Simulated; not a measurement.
# C3H3IS, SMILES C=C=C(S)I: harmonic frequencies at the relaxed geometry

Program: an electronic-structure code through its Python package.

The script reads `c3h3is.xyz`:
```text
8

C     0.29770    1.22760    0.86140
C     0.04000    0.33470   -0.03070
C    -0.19450   -0.59620   -0.92150
S    -0.30540   -2.21820   -0.41200
I    -0.22530   -0.14680   -2.89510
H     1.25650    1.55160    1.15050
H    -0.55530    1.82240    1.28310
H    -0.22150   -2.03230    0.90850
```

`run_freq.py`
```python
from dataclasses import dataclass
import warnings

import dft as az
import numpy as np


@dataclass
class RunConfig:
    basis: str = "def2-SVP"
    xc: str = "cam_b3lyp"


cfg = RunConfig()


def main() -> None:
    warnings.simplefilter("ignore", az.DeckWarning)

    c3h3is = az.Crystal.molecule_from_extxyz("c3h3is.xyz")

    job = c3h3is.calculation()
    job = job.basis(gaussian=cfg.basis)
    job = job.functional(cfg.xc)
    symbols = [site.symbol for site in c3h3is.cartesian_sites]
    start = np.array([site.position_ang for site in c3h3is.cartesian_sites], dtype=float)
    def progress(event):
        if event["event"] == "relax_step":
            row = event["data"]
            print(f"step {row['step']:3d}  E = {row['lagrangian_ev']:.6f} eV  largest force component {row['allowed_force_max_ev_ang']:.4f} eV/A")


    r = job.relax(force_tolerance=0.003, max_steps=100).session().plan().execute(on_event=progress).report
    end = np.array(r["positions_ang"])

    print("final positions (A) and the move of each atom")
    for symbol, xyz, old in zip(symbols, end, start):
        print(f"{symbol:2s} {xyz[0]:10.5f} {xyz[1]:10.5f} {xyz[2]:10.5f}   {np.linalg.norm(xyz - old):7.4f}")

    minimum = az.Crystal.molecule()
    for symbol, place in zip(symbols, end):
        minimum = minimum.atom(symbol, place.tolist())
    vibrating = minimum.calculation()
    vibrating = vibrating.basis(gaussian=cfg.basis)
    vibrating = vibrating.functional(cfg.xc)
    vibrating = vibrating.phonons(temperatures=(200, 600, 100))
    vib = vibrating.run(threads=1).report["vibrations"]
    sums = vib["harmonic_sums"]
    modes = [m["omega_inv_cm"] for m in sums["modes_at_gamma"] if m["rigid_motion"] == "no"]
    print("frequencies (1/cm):", " ".join(f"{w:.0f}" for w in modes))
    print("imaginary modes:", sum(w < 0 for w in modes), " zero-point energy:", round(sums["zero_point_energy_ev"], 4), "eV")
    print("T (K)   F_vib (eV)   S_vib (meV/K)   C_vib (meV/K)")
    for row in zip(sums["temperatures_k"], sums["vibrational_free_energy_ev"], vib["entropy_ev_per_k"], vib["heat_capacity_ev_per_k"]):
        print(f"{row[0]:6.1f} {row[1]:11.4f} {1000 * row[2]:13.4f} {1000 * row[3]:15.4f}")


if __name__ == "__main__":
    main()
```

Output of `python run_freq.py`:
```text
step   1  E = -22086.247411 eV  largest force component 2.6158 eV/A
step   2  E = -22086.250659 eV  largest force component 2.7505 eV/A
step   3  E = -22086.473613 eV  largest force component 0.9565 eV/A
step   4  E = -22086.478220 eV  largest force component 1.3422 eV/A
step   5  E = -22086.552274 eV  largest force component 0.2580 eV/A
step   6  E = -22086.533109 eV  largest force component 0.3557 eV/A
step   7  E = -22086.565315 eV  largest force component 0.0359 eV/A
step   8  E = -22086.565478 eV  largest force component 0.0088 eV/A
step   9  E = -22086.565478 eV  largest force component 0.0110 eV/A
step  10  E = -22086.565486 eV  largest force component 0.0037 eV/A
step  11  E = -22086.565488 eV  largest force component 0.0007 eV/A
final positions (A) and the move of each atom
C     0.27601    1.33536    0.86135    0.1099
C     0.06771    0.37202    0.00209    0.0569
C    -0.14013   -0.59450   -0.84500    0.0939
S    -0.36203   -2.31475   -0.47976    0.1308
I    -0.24373   -0.18014   -2.92065    0.0459
H     1.29014    1.62242    1.16025    0.0790
H    -0.55645    1.89140    1.30637    0.0728
H    -0.23931   -2.18902    0.85955    0.1651
frequencies (1/cm): 133 182 183 217 381 461 537 587 808 920 967 1008 1238 1466 2096 2704 3136 3226
imaginary modes: 0  zero-point energy: 1.2554 eV
T (K)   F_vib (eV)   S_vib (meV/K)   C_vib (meV/K)
 200.0      1.2297        0.3417          0.4583
 300.0      1.1843        0.5634          0.6407
 400.0      1.1176        0.7681          0.7833
 500.0      1.0312        0.9553          0.8933
 600.0      0.9270        1.1261          0.9802
```

Notes:
- Total energies depend on the basis set; only differences at equal settings carry meaning.
- The frequencies are harmonic and unscaled, in a modest basis.
- def2 sets replace the cores of elements past krypton by effective core potentials.
- It ran for 4.3 min on 1 thread of Arm Neoverse V2, with other jobs on the host, peak memory 0.37 GiB.
